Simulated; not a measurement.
# Ga2PN: optical response

This session takes Ga2PN and sets out to relax the cell, tighten the relaxation for response calculations, compute the optical spectrum and derive Seebeck coefficients and conductivity over τ.

Program: an electronic-structure code. Level of theory: DFT PBE, scalar-relativistic, plane waves, PAW. These are calculated values, not measurements.

## 1. The structure to begin with

The structure is trigonal, space group P3m1 (No. 156). The conventional cell has a = 3.580 Å, b = 3.580 Å, c = 5.901 Å, α = 90.00°, β = 90.00°, γ = 120.00°. Around Ga (site symmetry 3m) lie 3 N at 2.20 Å and 1 P at 2.21 Å. Ga (site symmetry 3m) is surrounded by 3 P at 2.20 Å and 1 N at 2.21 Å. P (site symmetry 3m) is surrounded by 4 Ga at 2.20 to 2.21 Å. N (site symmetry 3m) has 4 Ga at 2.20 to 2.21 Å as nearest neighbours.

Coordinates:

```
CELL_PARAMETERS angstrom
3.57954 0.00000 0.00000
-1.78977 3.09997 0.00000
0.00000 0.00000 5.90073
ATOMIC_POSITIONS crystal
Ga 0.00000 0.00000 0.50005
Ga 0.66667 0.33333 0.00005
P 0.00000 0.00000 0.87395
N 0.66667 0.33333 0.37395
```

This is a trial structure built by rule; it need not be a known or stable form of this composition.

## 2. A first look at the start

Contents of input.yaml:

```yaml
crystal:
  lattice:
    - [3.5795352261, 0.0, 0.0]
    - [-1.7897676131, 3.0999684396, 0.0]
    - [0.0, 0.0, 5.9007325816]
  atoms:
    - { symbol: Ga, position: [0.0, 0.0, 0.50005449] }
    - { symbol: Ga, position: [0.6666666667, 0.3333333333, 5.449e-05] }
    - { symbol: P, position: [0.0, 0.0, 0.87394551] }
    - { symbol: "N", position: [0.6666666667, 0.3333333333, 0.37394551] }
basis:
  ecutwfc: 420
kpoints:
  mp_grid: { grid: [6, 6, 4] }
hamiltonian:
  xc: pbe
scf:
  occupations: { method: gaussian, width: 0.1 }
output:
  forces: true
  stress: true
  eigenvalues: true
```

Started as:

```sh
dft run input.yaml --threads 2 --pin off --max-ram 6144MiB --backend cpu --events-out ev --progress --plain --runs-dir out
```

What it wrote, cut to the lines that bear on the results:

```text
[...]
SCF converged after 7 iterations
Free energy (F): -8705.684131 eV
[...]
E sigma→0 (E₀):  -8705.683740 eV
Entropy (-TS):   -0.000782 eV (-0.196 meV/atom)
Fermi energy:    7.792999 eV
[...]
--- Forces (eV/Å), atoms counted from 1 ---
  atom   1  Ga    -0.00000000    -0.00000000    -3.50068805
  atom   2  Ga    -0.00000000     0.00000000     3.27519169
  atom   3  P     -0.00000000    -0.00000000     0.28301763
  atom   4  N      0.00000000     0.00000000    -0.05756928
[...]
--- Stress (GPa, compression-positive) ---
        3.062602      -0.000000      -0.000000
       -0.000000       3.062602       0.000000
        0.000000       0.000000       0.858916
  P = ⅓ Tr σ = 2.3280 GPa (23.280 kbar)
--- Band table (eV; the first three rows and the last of 24) ---
  k-point 0: bands = ["-7.0326", "-6.9251", "-6.9251", "-6.7311", "-6.7311", "-6.7116", "-6.4973", "-6.4973", "-6.4514", "-6.4514", "-6.2769", "-4.0591", "0.8803", "6.6040", "6.6040", "7.4174", "7.7173", "7.7173", "7.8329", "11.1937", "12.5380", "12.5380"]
[...]
```

It took 2.3 s on 2 threads of Oxide Virtual Turin-like (Zen 5), shared host; peak memory 0.41 GiB.

Read-out: pressure 2.3 GPa, largest force 3.50 eV/Å, gap on this mesh 0.12 eV. With stress or forces this large, a rough relaxation on a coarse mesh goes ahead of the careful one.

## 3. A loose first relaxation

Changes to input.yaml since step 2:

```diff
@@ -22 +22,6 @@
   eigenvalues: true
+relax:
+  adjacent_minimum: "off"
+  f_tol: 0.05
+  max_steps: 80
+  cell: { stress_tol: 0.5 }
```

Started as:

```sh
dft run input.yaml --threads 2 --pin off --max-ram 6144MiB --backend cpu --events-out ev --progress --plain --runs-dir out
```

What it wrote:

```text
Warning: RAYON_NUM_THREADS=2 ignored (pool sized by the plan → 2); use --threads N
Engine: dft, x86_64-unknown-linux-gnu
Pseudopotentials: kind: paw
Pseudopotential: Ga, paw, valence charge 13, recommended cutoff 420 eV (normal), Ga.paw
Pseudopotential: P, paw, valence charge 5, recommended cutoff 420 eV (normal), P.paw
Pseudopotential: N, paw, valence charge 5, recommended cutoff 420 eV (normal), N.paw
Functional definition: PBE
  parameter kappa = 0.804
  parameter beta = 0.06672455060314922
  exchange = pbe_x(kappa = kappa, mu = beta*pi^2/3)
  correlation = pbe_c(beta = beta)
Crystal: 4 atoms, lattice volume = 65.477 Å³
Basis set: ecut = 420 eV, 1285 PW (Γ), exchange–correlation on 48×48×80 points (8 copies of the dense FFT grid, shifted against one another)
Bands: 22, of which v1, the nominal top of the filled ones, is band 18 counted from 1 (17 counted from 0)
Symmetry: 6 space group operations
Space group: P3m1 (ITA 156), of the structure as read, at distance tolerance 4.0e-5 Å
k-points: 24 of 144 (time reversal used)
Non-local potential: Ga, projectors of the file, l = 0: 2, l = 1: 2, l = 2: 3, l = 3: 1
Non-local potential: P, projectors of the file, l = 0: 2, l = 1: 2, l = 2: 2
Non-local potential: N, projectors of the file, l = 0: 2, l = 1: 2, l = 2: 1
PAW form: soft (Blöchl's): semilocal exchange-correlation on the pseudo side does not see the compensation charge
PAW one-centre angular grid: Ga, 590 points (default); XC on 64 Gauss nodes
PAW one-centre angular grid: P, 110 points (default); XC on 64 Gauss nodes
PAW one-centre angular grid: N, 110 points (default); XC on 64 Gauss nodes
Initial density: superposition of atomic densities (neutral atoms: chi_scale 0, normalization atom), corrected by the library's trained network
Initial wavefunctions: pseudopotential atomic-orbital guess
Functional: x = pbe(κ = 0.804, μ = 0.2195149727645171), c = pbe(β = 0.06672455060314922)
SCF iter   1: F=—  HF=-8705.684284 eV  |F-HF|=—  |Δ(HF+E_count)|=         —  Δρ=2.29e-3  dr2=3.36e-3  ethr=1.77e-3  ⟨swp⟩=5.8  Hψ=2496  notcnv=0
preconditioner: auto → Resta (q_TF=auto, 2.469 Å⁻¹)  ε∞=4.6  [insulator: Δε(μ)=0.134 eV  Ē_g=14.525 eV  σ=0.100 eV  W_gap=0.64  n_scr=22 (ndim 8)  ℏωp=27.5 eV  f_vac=0.021  D(μ)=0.14/eV (n_scr^D=0)  ε∞_Penn≈4.6]
SCF iter   2: F=—  HF=-8705.684103 eV  |F-HF|=—  |Δ(HF+E_count)|=   1.81e-4  Δρ=1.06e-3  dr2=6.82e-4  ethr=9.33e-6  ⟨swp⟩=2.7  Hψ=1215  notcnv=0
SCF iter   3: F=—  HF=-8705.684115 eV  |F-HF|=—  |Δ(HF+E_count)|=   1.21e-5  Δρ=5.01e-4  dr2=2.11e-4  ethr=1.89e-6  ⟨swp⟩=2.5  Hψ=844  notcnv=0
SCF iter   4: F=—  HF=-8705.684130 eV  |F-HF|=—  |Δ(HF+E_count)|=   1.45e-5  Δρ=1.34e-4  dr2=1.67e-5  ethr=5.85e-7  ⟨swp⟩=2.4  Hψ=832  notcnv=0
SCF iter   5: F=—  HF=-8705.684129 eV  |F-HF|=—  |Δ(HF+E_count)|=   6.57e-7  Δρ=7.40e-5  dr2=3.94e-6  ethr=4.64e-8  ⟨swp⟩=2.0  Hψ=976  notcnv=0
SCF iter   6: F=—  HF=-8705.684131 eV  |F-HF|=—  |Δ(HF+E_count)|=   1.29e-6  Δρ=2.24e-5  dr2=4.02e-7  ethr=1.09e-8  ⟨swp⟩=2.0  Hψ=926  notcnv=0
SCF iter   7: F=-8705.684131 eV  HF=-8705.684131 eV  |F-HF|=2.20e-9  |Δ(HF+E_count)|=   2.23e-7  Δρ=8.48e-6  dr2=4.23e-8  ethr=2.78e-10  ⟨swp⟩=7.3  Hψ=2663  notcnv=0
SCF 1 converged in 7 iterations: F = -8705.684131 eV  dr2 = 4.23e-8
relax step   1: F+E_penalty+E_count = -8705.68413075 eV  Δ(F+E_penalty+E_count) = +0.000e0 eV  max|allowed force component| = 3.501e0 eV/Å  Δτ_max = 0.0000 Å  P = +2.328 GPa  Ω = 65.477 Å³  (7 SCF iters, dr2 threshold 1.00e-7 eV, accepted)
Crystal: 4 atoms, lattice volume = 64.194 Å³
Basis set: ecut = 420 eV, 1243 PW (Γ), exchange–correlation on 48×48×80 points (8 copies of the dense FFT grid, shifted against one another)
Initial density: handed on by an earlier stage of this run
Initial wavefunctions: those handed on with the density
iter 1 solved again at ethr=6.22e-4 eV; its pass at ethr=3.10e-3 eV (dr2=2.24e-1 eV) is discarded
SCF iter   1: F=—  HF=-8706.380034 eV  |F-HF|=—  |Δ(HF+E_count)|=         —  Δρ=2.49e-2  dr2=2.26e-1  ethr=6.22e-4  ⟨swp⟩=1.2  Hψ=3208  notcnv=0
preconditioner: auto → Resta (q_TF=auto, 2.478 Å⁻¹)  ε∞=4.5  [insulator: Δε(μ)=0.565 eV  Ē_g=14.759 eV  σ=0.100 eV  W_gap=0.59  n_scr=22 (ndim 8)  ℏωp=27.8 eV  f_vac=0.017  D(μ)=0.23/eV (n_scr^D=0)  ε∞_Penn≈4.5]
SCF iter   2: F=—  HF=-8706.329592 eV  |F-HF|=—  |Δ(HF+E_count)|=   5.04e-2  Δρ=1.13e-2  dr2=5.28e-2  ethr=6.22e-4  ⟨swp⟩=2.6  Hψ=899  notcnv=0
SCF iter   3: F=—  HF=-8706.319726 eV  |F-HF|=—  |Δ(HF+E_count)|=   9.87e-3  Δρ=4.27e-3  dr2=1.16e-2  ethr=1.47e-4  ⟨swp⟩=2.1  Hψ=939  notcnv=0
SCF iter   4: F=—  HF=-8706.317289 eV  |F-HF|=—  |Δ(HF+E_count)|=   2.44e-3  Δρ=1.15e-3  dr2=2.12e-3  ethr=3.21e-5  ⟨swp⟩=2.0  Hψ=947  notcnv=0
SCF iter   5: F=—  HF=-8706.317020 eV  |F-HF|=—  |Δ(HF+E_count)|=   2.69e-4  Δρ=3.65e-4  dr2=1.08e-4  ethr=5.88e-6  ⟨swp⟩=3.0  Hψ=985  notcnv=0
SCF iter   6: F=—  HF=-8706.317055 eV  |F-HF|=—  |Δ(HF+E_count)|=   3.51e-5  Δρ=1.97e-4  dr2=2.33e-5  ethr=2.99e-7  ⟨swp⟩=2.0  Hψ=978  notcnv=0
SCF iter   7: F=—  HF=-8706.317048 eV  |F-HF|=—  |Δ(HF+E_count)|=   7.28e-6  Δρ=6.35e-5  dr2=3.20e-6  ethr=6.48e-8  ⟨swp⟩=2.0  Hψ=939  notcnv=0
SCF iter   8: F=-8706.317052 eV  HF=-8706.317052 eV  |F-HF|=8.18e-8  |Δ(HF+E_count)|=   3.80e-6  Δρ=2.13e-5  dr2=2.59e-7  ethr=1.11e-9  ⟨swp⟩=6.0  Hψ=3226  notcnv=0
SCF 2 converged in 8 iterations: F = -8706.317052 eV  dr2 = 2.59e-7
relax step   2: F+E_penalty+E_count = -8706.31705197 eV  Δ(F+E_penalty+E_count) = -6.329e-1 eV  max|allowed force component| = 9.422e-1 eV/Å  Δτ_max = 0.1955 Å  P = +0.841 GPa  Ω = 64.194 Å³  energy of the carried Pulay correction = +1.478e-3 eV  (8 SCF iters, dr2 threshold 4.00e-7 eV, accepted)
Crystal: 4 atoms, lattice volume = 64.179 Å³
Basis set: ecut = 420 eV, 1273 PW (Γ), exchange–correlation on 48×48×80 points (8 copies of the dense FFT grid, shifted against one another)
iter 1 solved again at ethr=6.43e-5 eV; its pass at ethr=3.10e-3 eV (dr2=2.32e-2 eV) is discarded
SCF iter   1: F=—  HF=-8706.402867 eV  |F-HF|=—  |Δ(HF+E_count)|=         —  Δρ=7.57e-3  dr2=2.33e-2  ethr=6.43e-5  ⟨swp⟩=1.5  Hψ=3330  notcnv=0
preconditioner: auto → LDOS  [metal: Δε(μ)=0.066 eV  Ē_g=14.640 eV  σ=0.100 eV  W_gap=0.36  n_scr=22 (ndim 8)  ℏωp=27.8 eV  f_vac=0.015  D(μ)=0.61/eV (n_scr^D=2)  β→1.0]
SCF iter   2: F=—  HF=-8706.406888 eV  |F-HF|=—  |Δ(HF+E_count)|=   4.02e-3  Δρ=4.67e-3  dr2=3.38e-2  ethr=6.43e-5  ⟨swp⟩=2.1  Hψ=1059  notcnv=0
SCF iter   3: F=—  HF=-8706.398885 eV  |F-HF|=—  |Δ(HF+E_count)|=   8.00e-3  Δρ=1.22e-3  dr2=2.09e-3  ethr=6.43e-5  ⟨swp⟩=2.9  Hψ=1047  notcnv=0
SCF iter   4: F=—  HF=-8706.398474 eV  |F-HF|=—  |Δ(HF+E_count)|=   4.10e-4  Δρ=2.49e-4  dr2=4.32e-5  ethr=5.80e-6  ⟨swp⟩=2.0  Hψ=651  notcnv=0
SCF iter   5: F=—  HF=-8706.398459 eV  |F-HF|=—  |Δ(HF+E_count)|=   1.50e-5  Δρ=9.65e-5  dr2=3.64e-6  ethr=1.20e-7  ⟨swp⟩=2.0  Hψ=971  notcnv=0
SCF iter   6: F=-8706.398458 eV  HF=-8706.398458 eV  |F-HF|=1.65e-8  |Δ(HF+E_count)|=   1.76e-6  Δρ=1.59e-5  dr2=1.35e-7  ethr=1.11e-9  ⟨swp⟩=6.0  Hψ=3090  notcnv=0
SCF 3 converged in 6 iterations: F = -8706.398458 eV  dr2 = 1.35e-7
relax step   3: F+E_penalty+E_count = -8706.39845751 eV  Δ(F+E_penalty+E_count) = -8.141e-2 eV  max|allowed force component| = 1.849e-1 eV/Å  Δτ_max = 0.0763 Å  P = +0.375 GPa  Ω = 64.179 Å³  energy of the carried Pulay correction = +1.496e-3 eV  (6 SCF iters, dr2 threshold 4.00e-7 eV, accepted)
Crystal: 4 atoms, lattice volume = 64.703 Å³
iter 1 solved again at ethr=2.87e-6 eV; its pass at ethr=3.10e-3 eV (dr2=1.03e-3 eV) is discarded
SCF iter   1: F=—  HF=-8706.402043 eV  |F-HF|=—  |Δ(HF+E_count)|=         —  Δρ=1.65e-3  dr2=1.03e-3  ethr=2.87e-6  ⟨swp⟩=2.2  Hψ=2975  notcnv=0
preconditioner: auto → LDOS  [metal: Δε(μ)=0.068 eV  Ē_g=14.597 eV  σ=0.100 eV  W_gap=0.37  n_scr=22 (ndim 8)  ℏωp=27.7 eV  f_vac=0.016  D(μ)=0.59/eV (n_scr^D=2)  β→1.0]
SCF iter   2: F=—  HF=-8706.401996 eV  |F-HF|=—  |Δ(HF+E_count)|=   4.73e-5  Δρ=9.50e-4  dr2=6.19e-4  ethr=2.86e-6  ⟨swp⟩=2.0  Hψ=976  notcnv=0
SCF iter   3: F=—  HF=-8706.401869 eV  |F-HF|=—  |Δ(HF+E_count)|=   1.26e-4  Δρ=3.89e-4  dr2=1.38e-4  ethr=1.72e-6  ⟨swp⟩=2.0  Hψ=975  notcnv=0
SCF iter   4: F=—  HF=-8706.401827 eV  |F-HF|=—  |Δ(HF+E_count)|=   4.18e-5  Δρ=9.22e-5  dr2=5.78e-6  ethr=3.82e-7  ⟨swp⟩=2.0  Hψ=652  notcnv=0
SCF iter   5: F=—  HF=-8706.401826 eV  |F-HF|=—  |Δ(HF+E_count)|=   1.30e-6  Δρ=1.58e-5  dr2=4.02e-7  ethr=1.60e-8  ⟨swp⟩=2.0  Hψ=966  notcnv=0
SCF iter   6: F=-8706.401826 eV  HF=-8706.401826 eV  |F-HF|=4.11e-9  |Δ(HF+E_count)|=   8.99e-8  Δρ=3.60e-6  dr2=5.60e-9  ethr=1.11e-9  ⟨swp⟩=6.7  Hψ=2573  notcnv=0
SCF 4 converged in 6 iterations: F = -8706.401826 eV  dr2 = 5.60e-9
relax step   4: F+E_penalty+E_count = -8706.40182589 eV  Δ(F+E_penalty+E_count) = -3.368e-3 eV  max|allowed force component| = 4.398e-2 eV/Å  Δτ_max = 0.0146 Å  P = -0.211 GPa  Ω = 64.703 Å³  energy of the carried Pulay correction = +8.891e-4 eV  (6 SCF iters, dr2 threshold 4.00e-7 eV, accepted)
Initial wavefunctions: pseudopotential atomic-orbital guess (no wavefunctions were taken with the density)
iter 1 solved again at ethr=1.06e-7 eV; its pass at ethr=3.10e-3 eV (dr2=3.81e-5 eV) is discarded
SCF iter   1: F=—  HF=-8706.400982 eV  |F-HF|=—  |Δ(HF+E_count)|=         —  Δρ=3.95e-5  dr2=2.00e-7  ethr=1.06e-7  ⟨swp⟩=4.1  Hψ=4029  notcnv=0
preconditioner: auto → LDOS  [metal: Δε(μ)=0.069 eV  Ē_g=14.597 eV  σ=0.100 eV  W_gap=0.37  n_scr=22 (ndim 8)  ℏωp=27.7 eV  f_vac=0.016  D(μ)=0.59/eV (n_scr^D=2)  β→1.0]
SCF iter   2: F=—  HF=-8706.400974 eV  |F-HF|=—  |Δ(HF+E_count)|=   8.15e-6  Δρ=2.28e-5  dr2=3.31e-7  ethr=5.55e-10  ⟨swp⟩=2.2  Hψ=981  notcnv=0
SCF iter   3: F=—  HF=-8706.400974 eV  |F-HF|=—  |Δ(HF+E_count)|=   9.92e-8  Δρ=9.95e-6  dr2=7.18e-8  ethr=5.55e-10  ⟨swp⟩=2.0  Hψ=962  notcnv=0
SCF iter   4: F=—  HF=-8706.400974 eV  |F-HF|=—  |Δ(HF+E_count)|=   2.34e-8  Δρ=2.53e-6  dr2=4.66e-9  ethr=1.99e-10  ⟨swp⟩=2.0  Hψ=927  notcnv=0
SCF iter   5: F=-8706.400974 eV  HF=-8706.400974 eV  |F-HF|=2.84e-10  |Δ(HF+E_count)|=   1.53e-9  Δρ=4.60e-7  dr2=2.95e-10  ethr=1.11e-11  ⟨swp⟩=6.6  Hψ=2407  notcnv=0
SCF 5 converged in 5 iterations: F = -8706.400974 eV  dr2 = 2.95e-10
relax step   5: F+E_penalty+E_count = -8706.40097400 eV  Δ(F+E_penalty+E_count) = +8.519e-4 eV  max|allowed force component| = 4.399e-2 eV/Å  Δτ_max = 0.0000 Å  P = -0.219 GPa  Ω = 64.703 Å³  stress off target by 3.37e-1 GPa  SCF on the basis re-selected at this cell (its energy is not comparable with the rows above)  (5 SCF iters)
basis re-selected at this cell: Δ(F+E_penalty+E_count) = +8.519e-4 eV, ΔP = -0.008 GPa vs the last step (what re-selecting the basis moved, of the pressure what is left beyond the Pulay correction that the steps carried, after the strain that the cell walked since its last selection, with what the two solves' SCF thresholds leave and, on support functions, any second-order correction that the steps lacked; it is no measure of the basis error at this ecutwfc). This SCF's stress stands 3.37e-1 GPa from its target on what of the cell is left free (relax.cell.stress_tol is 5.00e-1 GPa) and its largest allowed force component is 4.40e-2 eV/Å (relax.f_tol is 5.00e-2 eV/Å): within both
SCF converged after 5 iterations
Free energy (F): -8706.400974 eV
Harris-Foulkes:  -8706.400974 eV  (|F-HF|=2.84e-10)
Internal energy: -8706.398004 eV  (E = F + TS)
E sigma→0 (E₀):  -8706.399489 eV
Entropy (-TS):   -0.002970 eV (-0.742 meV/atom)
Fermi energy:    8.706186 eV
--- Per-component energies (eV) ---
  E_band       = -90.331433
  E_kinetic    = 429.357499
  E_local      = -4351.549573  (includes V_loc(G=0)·N_el)
  E_nonlocal   = 933.091075
  E_hartree    = 2003.051364
  E_xc         = -258.451558
  E_vxc        = -251.579825  (∫ρ·V_xc dr)
  E_paw        = -4678.103744  (= ΣΔE_a)
  E_vpaw       = -855.753253  (= ΣTr[D̂ρ^β])
  E_aug_tail   = -0.000139  (compensation charges beyond the density's cutoff)
  E_ewald      = -2783.792929
  E_smearing   = -0.002970  (= −TS)
  E_closure    = -0.000000  (closes the sum)
  Σ components = -8706.400974   (vs F -8706.400974, Δ=0.00e0)
--- Forces (eV/Å), atoms counted from 1 ---
  atom   1  Ga    -0.00000000     0.00000000     0.04235952
  atom   2  Ga     0.00000000     0.00000000     0.01917858
  atom   3  P     -0.00000000    -0.00000000    -0.04399261
  atom   4  N      0.00000000     0.00000000    -0.01755857
  max |Σ_I F_I| component: 1.31e-5 eV/Å
--- Stress (GPa, compression-positive) ---
       -0.159489       0.000000      -0.000000
       -0.000000      -0.159489      -0.000000
       -0.000000      -0.000000      -0.337396
  P = ⅓ Tr σ = -0.2188 GPa (-2.188 kbar)
--- Band table (eV; the first three rows and the last of 24) ---
  k-point 0: bands = ["-7.4712", "-6.7090", "-6.7090", "-6.6307", "-6.6307", "-6.6278", "-6.1908", "-6.1908", "-6.0460", "-6.0460", "-5.9463", "-3.3734", "1.0459", "6.0075", "6.0075", "7.1881", "7.4557", "8.7339", "8.7339", "12.2248", "13.5084", "13.5084"]
  k-point 1: bands = ["-7.4608", "-6.7090", "-6.7090", "-6.6310", "-6.6310", "-6.6024", "-6.1904", "-6.1904", "-6.0462", "-6.0462", "-5.8812", "-3.7191", "1.8276", "5.5756", "6.0424", "6.0424", "8.6559", "8.6654", "8.6654", "12.4223", "13.1180", "13.6139"]
  k-point 2: bands = ["-7.4508", "-6.7090", "-6.7090", "-6.6313", "-6.6313", "-6.5785", "-6.1901", "-6.1901", "-6.0465", "-6.0465", "-5.7931", "-4.0456", "3.2637", "3.9266", "6.0788", "6.0788", "8.5955", "8.5955", "9.2857", "11.9586", "13.0843", "13.7860"]
  k-point 23: bands = ["-7.4050", "-6.7371", "-6.6870", "-6.6489", "-6.6057", "-6.3114", "-6.2421", "-6.1430", "-6.0723", "-6.0703", "-4.7690", "-1.2546", "1.3154", "1.6143", "3.5025", "4.2970", "5.6612", "6.5919", "11.0147", "11.6203", "12.1902", "13.3094"]
--- Relaxed structure (4 steps of the walk, 4 accepted, 1 SCFs on fresh bases) ---
  F+E_penalty+E_count = -8706.40097400 eV   max|allowed force component| = 4.399e-2 eV/Å   (the final SCF, on the basis selected at the relaxed cell)
  cell:  # Å, volume = 64.7027 Å³
    - [3.5580373697642624, 2.8694152794175882e-11, -1.710424246164206e-33]
    - [-1.7790186849069811, 3.0813507498158703, 3.027742700812753e-33]
    - [-2.8195716595095754e-33, 4.1353717672807105e-33, 5.90160995757923]
  atoms:
    - { symbol: Ga, position: [-3.700743415524894e-17, 9.940384784619477e-34, 0.4664713110899827] }
    - { symbol: Ga, position: [0.6666666666666665, 0.33333333333333326, 0.03751667640874151] }
    - { symbol: P, position: [-3.700743415524894e-17, 1.6567307974811974e-33, 0.8709858482989952] }
    - { symbol: N, position: [0.6666666666666665, 0.33333333333333326, 0.3730261642022803] }
```

Wall time 12 s (2 threads of Oxide Virtual Turin-like (Zen 5), shared host); peak memory 0.41 GiB.

Step by step:

```csv
step,energy from step 1 (eV/cell),largest force component (eV/Å),pressure (GPa),volume (Å³)
1,0.0000,3.5007,2.33,65.48
2,-0.6329,0.9422,0.84,64.19
3,-0.7143,0.1849,0.38,64.18
4,-0.7177,0.0440,-0.21,64.70
5,-0.7168,0.0440,-0.22,64.70
```

Step 1 is the start. Step 5 repeats the geometry before it on a plane-wave basis chosen anew for that cell, so its energy need not be comparable with the rows above.

|  | before | after | change |
| --- | --- | --- | --- |
| a (Å) | 3.580 | 3.558 | -0.6 % |
| b (Å) | 3.580 | 3.558 | -0.6 % |
| c (Å) | 5.901 | 5.902 | 0.0 % |
| volume (Å³/atom) | 16.37 | 16.18 | -1.2 % |
| shortest distance (Å) | 2.197 | 1.980 | -9.9 % |
| space group (0.01 Å) | P3m1 | P3m1 | same |

Forces and stress were held to the start's 6 operations: a distortion of lower symmetry was not tested.

(Part 1 of 4 ends here.)
